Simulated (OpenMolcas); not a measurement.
# CHAlFO+ (SMILES [O+]#[C][AlH][F]): levels of theory compared

Aim: a comparison of 4 runs (HF/STO-3G, M06-2X/6-31G*, B3LYP/6-31G*, SOS-MP2/aug-pcseg-1) of CHAlFO+. 

Program for the calculation: OpenMolcas 26.06.

3 further runs of the same task are left out: 3 set aside as unsound or not needed.

**1. The system as given**

CHAlFO+ has 5 atoms, charge +1, and is taken as a singlet. SMILES: `[O+]#[C][AlH][F]`. The shape comes from GFN2-xTB, which is rough for such elements, and wasn't checked as a minimum.

Bond lengths: O1–C2 1.103 Å, C2–Al3 2.205 Å, Al3–F4 1.616 Å, Al3–H5 1.492 Å. Angles: O1–C2–Al3 171.0°, C2–Al3–F4 96.6°, C2–Al3–H5 117.4°, F4–Al3–H5 146.0°.

**2. Energy and gradient at HF/STO-3G (run 1)**

File mol.input:

```
* CHAlFO Hartree-Fock
>>> EXPORT MOLCAS_PRINT=2

&GATEWAY
 BasLib = $CurrDir
 Coord
 5
 bohr
 O      1.65439853    -3.33589573     2.48839136
 C      1.11507069    -1.67560126     1.35090851
 Al    -0.55191341     1.36043273    -0.96504534
 F     -3.29250762     0.06277670    -1.32798614
 H      1.07495181     3.58830645    -1.54624950
 Basis = STO-3G
 Group = NoSym

&SEWARD

&SCF
 Charge = 1
 Thresholds = 1e-10 1e-07 1e-07 1e-05
 PrOrbitals = 1 1

&ALASKA
```

The basis set STO-3G is read from a file made from the Basis Set Exchange's data (not shown).

Command:

```bash
$ export MOLCAS_MEM=1860
$ pymolcas mol.input > mol.log
```

The log of the run:

```text
--- Start Module: gateway ---
[...]
--- Stop Module: gateway /rc=_RC_ALL_IS_WELL_ ---
[...]
      Basis functions           25
[...]
--- Start Module: scf ---
[...]
       Convergence after  17 Iterations
[...]
::    Total SCF energy                               -448.7523889428
[...]
      Total spin, S                                     0.0000000000
[...]
      Total electronic charge=   36.000000
      Total            charge=    1.000000
[...]
      Dipole Moment (debye):
      Origin of the operator (angstrom)=   -0.2577   -0.2255    0.0225
                   X=  2.4275E+00               Y=  1.9634E+00               Z= -1.3240E-01           Total=  3.1250E+00
      Center of Charge (angstrom)
[...]
--- Stop Module: scf /rc=_RC_ALL_IS_WELL_ ---
--- Start Module: alaska ---
[...]
 *              Molecular gradients               *
 **************************************************
  Irreducible representation: a
 ------------------------------------------------------------------------------------------
                              X                       Y                       Z
 ------------------------------------------------------------------------------------------
  O1               -3.60101213729829E-02    9.99753125066576E-02   -6.96531540583205E-02
  C2                3.98155619315812E-02   -1.10171091346204E-01    7.66043786667057E-02
  AL3               1.36200173530483E-02    6.85386103564056E-03    1.71289991131451E-03
  F4               -2.36191769535719E-02   -1.15220941198899E-02   -2.95332279182947E-03
  H5                6.19371904191324E-03    1.48640119237893E-02   -5.71080172789595E-03
 ------------------------------------------------------------------------------------------
--- Stop Module: alaska /rc=_RC_ALL_IS_WELL_ ---
[...]
```

Run time: 2 s. Hardware: 1 thread of Arm Neoverse V1, shared host; peak memory 0.37 GiB.

**3. Energy and forces at M06-2X/6-31G(d) (spherical functions) (run 2)**

File test.inp:

```
* CHAlFO Kohn-Sham DFT
>>> EXPORT MOLCAS_PRINT=2

&GATEWAY
 BasLib
 $CurrDir
 Coord
 5
 angstrom
 O        0.875470      -1.765280       1.316800
 C        0.590070      -0.886690       0.714870
 Al      -0.292060       0.719910      -0.510680
 F       -1.742320       0.033220      -0.702740
 H        0.568840       1.898850      -0.818240
 Basis
 6-31Gs
 Group
 NoSym

&SEWARD
 GridInput
 Grid=UltraFine
 End of Grid

&SCF
 Charge
 1
 KSDFT
 M062X
 Thresholds
 1e-10 1e-07 1e-07 1e-05
 PrOrbitals
 1 1

&ALASKA
```

The basis set 6-31G* is read from a file made from the Basis Set Exchange's data (not shown).

Command:

```bash
$ export MOLCAS_MEM=1860
$ pymolcas test.inp > test.log
```

The log of the run:

```text
--- Start Module: gateway ---
[...]
--- Stop Module: gateway /rc=_RC_ALL_IS_WELL_ ---
[...]
      Basis functions           62
[...]
--- Start Module: scf ---
[...]
       Convergence after  16 Iterations
[...]
::    Total KS-DFT energy                            -455.8396517498
[...]
      Total spin, S                                     0.0000000000
[...]
      Total electronic charge=   36.000000
      Total            charge=    1.000000
[...]
      Dipole Moment (debye):
      Origin of the operator (angstrom)=   -0.2577   -0.2255    0.0225
                   X=  3.0618E+00               Y=  1.9881E+00               Z=  1.0173E-01           Total=  3.6521E+00
      Center of Charge (angstrom)
[...]
--- Stop Module: scf /rc=_RC_ALL_IS_WELL_ ---
[...]
--- Start Module: alaska ---
[...]
 *              Molecular gradients               *
 **************************************************
  Irreducible representation: a
 ------------------------------------------------------------------------------------------
                              X                       Y                       Z
 ------------------------------------------------------------------------------------------
  O1               -1.21686466289663E-02    2.98500674105640E-02   -2.12585843467341E-02
  C2                1.43612121123347E-02   -3.16048107948230E-02    2.29914707141496E-02
  AL3               9.59260635194426E-03    1.51743308876195E-02   -4.44378222786757E-03
  F4               -5.49165781347227E-04    4.84221259030804E-04   -4.88227212327885E-04
  H5               -1.12360060539403E-02   -1.39038087623646E-02    3.19912307279846E-03
 ------------------------------------------------------------------------------------------
--- Stop Module: alaska /rc=_RC_ALL_IS_WELL_ ---
[...]
```

It took 19 s on 1 thread of Arm Neoverse V1, shared host; peak memory 0.4 GiB.

**4. Energy and forces at B3LYP/6-31G(d) (Cartesian functions) (run 3)**

File mol.inp:

```
&GATEWAY
  BasLib=$CurrDir
  Coord
  5
  angstrom
  O        0.875470      -1.765280       1.316800
  C        0.590070      -0.886690       0.714870
  Al      -0.292060       0.719910      -0.510680
  F       -1.742320       0.033220      -0.702740
  H        0.568840       1.898850      -0.818240
  Basis=6-31Gs
  Group=NoSym

&SEWARD
  GridInput
  Grid=UltraFine
  End of Grid

&SCF
  Charge=1
  KSDFT=B3LYP
  Thresholds=1e-10 1e-07 1e-07 1e-05
  PrOrbitals=1 1

&ALASKA
```

The basis set 6-31G* is read from a file made from the Basis Set Exchange's data (not shown).

Command:

```bash
$ export MOLCAS_MEM=1860
$ pymolcas mol.inp > mol.log
```

The log of the run:

```text
--- Start Module: gateway ---
[...]
--- Stop Module: gateway /rc=_RC_ALL_IS_WELL_ ---
[...]
      Basis functions           66
[...]
--- Start Module: scf ---
[...]
       Convergence after  23 Iterations
[...]
::    Total KS-DFT energy                            -455.9624325849
[...]
      Total spin, S                                     0.0000000000
[...]
      Total electronic charge=   36.000000
      Total            charge=    1.000000
[...]
      Dipole Moment (debye):
      Origin of the operator (angstrom)=   -0.2577   -0.2255    0.0225
                   X=  2.9399E+00               Y=  1.8611E+00               Z=  1.2370E-01           Total=  3.4816E+00
      Center of Charge (angstrom)
[...]
--- Stop Module: scf /rc=_RC_ALL_IS_WELL_ ---
[...]
--- Start Module: alaska ---
[...]
 *              Molecular gradients               *
 **************************************************
  Irreducible representation: a
 ------------------------------------------------------------------------------------------
                              X                       Y                       Z
 ------------------------------------------------------------------------------------------
  O1               -1.64908809746418E-02    4.37328971972200E-02   -3.07000698583977E-02
  C2                1.80571868201809E-02   -4.51663706568546E-02    3.20127212337580E-02
  AL3               6.02412200577529E-03    1.40293074686468E-02   -5.20883155989615E-03
  F4                4.15616177237688E-03    2.20809784554099E-03    4.07849326777399E-04
  H5               -1.17465896236770E-02   -1.48039318545270E-02    3.48833085777744E-03
 ------------------------------------------------------------------------------------------
--- Stop Module: alaska /rc=_RC_ALL_IS_WELL_ ---
[...]
```

It took 20 s on 1 thread of Arm Neoverse V1, shared host; peak memory 0.41 GiB.

**5. The energy at SOS-MP2/aug-pcseg-1 (Cholesky decomposition) (run 4)**

File input.xyz:

```xyz
5

O      0.875470    -1.765280     1.316800
C      0.590070    -0.886690     0.714870
Al    -0.292060     0.719910    -0.510680
F     -1.742320     0.033220    -0.702740
H      0.568840     1.898850    -0.818240
```

File mol.input:

```
&GATEWAY
 BASLIB=$CurrDir
 COORD=input.xyz
 BASIS=aug-pcseg-1
 GROUP=NoSym

&SEWARD
 MEDIUM

&SCF
 CHARGE=1
 PRORBITALS=1 2

&MBPT2
 SOSMP2
 FROZEN=8
```

The basis set aug-pcseg-1 is read from a file made from the Basis Set Exchange's data (not shown).

Command:

```bash
$ export MOLCAS_MEM=1860
$ pymolcas mol.input > mol.log
```

The log of the run:

```text
--- Start Module: gateway ---
[...]
--- Stop Module: gateway /rc=_RC_ALL_IS_WELL_ ---
[...]
      Basis functions          105
[...]
--- Start Module: scf ---
[...]
       Convergence after  16 Iterations
[...]
::    Total SCF energy                               -454.4099582754
[...]
      Total spin, S                                     0.0000000000
[...]
      Total electronic charge=   36.000000
      Total            charge=    1.000000
[...]
      Dipole Moment (debye):
      Origin of the operator (angstrom)=   -0.2577   -0.2255    0.0225
                   X=  3.1711E+00               Y=  2.2557E+00               Z= -5.2127E-03           Total=  3.8916E+00
      Center of Charge (angstrom)
[...]
--- Stop Module: scf /rc=_RC_ALL_IS_WELL_ ---
[...]
--- Start Module: mbpt2 ---
[...]
WARNING!
Default frozen orbitals as non valence orbitals is overwritten by user input.
Default values:   5
[...]
::    Total MBPT2 energy                             -454.9210904083
[...]
--- Stop Module: mbpt2 /rc=_RC_ALL_IS_WELL_ ---
[...]
```

Run time: 9 s. Hardware: 1 thread of Arm Neoverse V1, shared host; peak memory 0.24 GiB.

**6. Overview of the runs**

| run | level | integration grid | Cartesian functions | energy (Eh) | HOMO energy (eV) | LUMO energy (eV) | HOMO–LUMO gap (eV) | wall time |
| --- | --- | --- | --- | --- | --- | --- | --- | --- |
| 1 | HF/STO-3G | – | no | -448.752389 | -17.49 | -0.31 | 17.19 | 2 s |
| 2 | M06-2X/6-31G* (spherical functions) | UltraFine | no | -455.839652 | -17.86 | -7.64 | 10.22 | 19 s |
| 3 | B3LYP/6-31G* (Cartesian functions) | UltraFine | yes | -455.962433 | -16.22 | -8.78 | 7.44 | 20 s |
| 4 | SOS-MP2/aug-pcseg-1 (Cholesky decomposition) | – | no | -454.921090 | -20.09 | -5.27 | 14.82 | 9 s |

**7. Outcome**

| quantity | value |
| --- | --- |
| run 4: total energy | -454.92109 Eh |
| run 4: HOMO energy (Hartree–Fock orbitals) | -20.09 eV |
| run 4: LUMO energy (Hartree–Fock orbitals) | -5.27 eV |
| run 4: HOMO–LUMO gap (Hartree–Fock orbitals) | 14.82 eV |
| run 4: correlation energy (8 core orbitals frozen) | -511.1 mEh |

Over runs 1, 2, 3 the HOMO–LUMO gap runs from 7.44 eV (B3LYP/6-31G*) to 17.19 eV (HF/STO-3G). The two ends differ in method and basis. Totals of different functionals can't be ranked against each other. In run 1 the basis is minimal, so the values are rough. All runs together took 50 s, the longest 20 s.
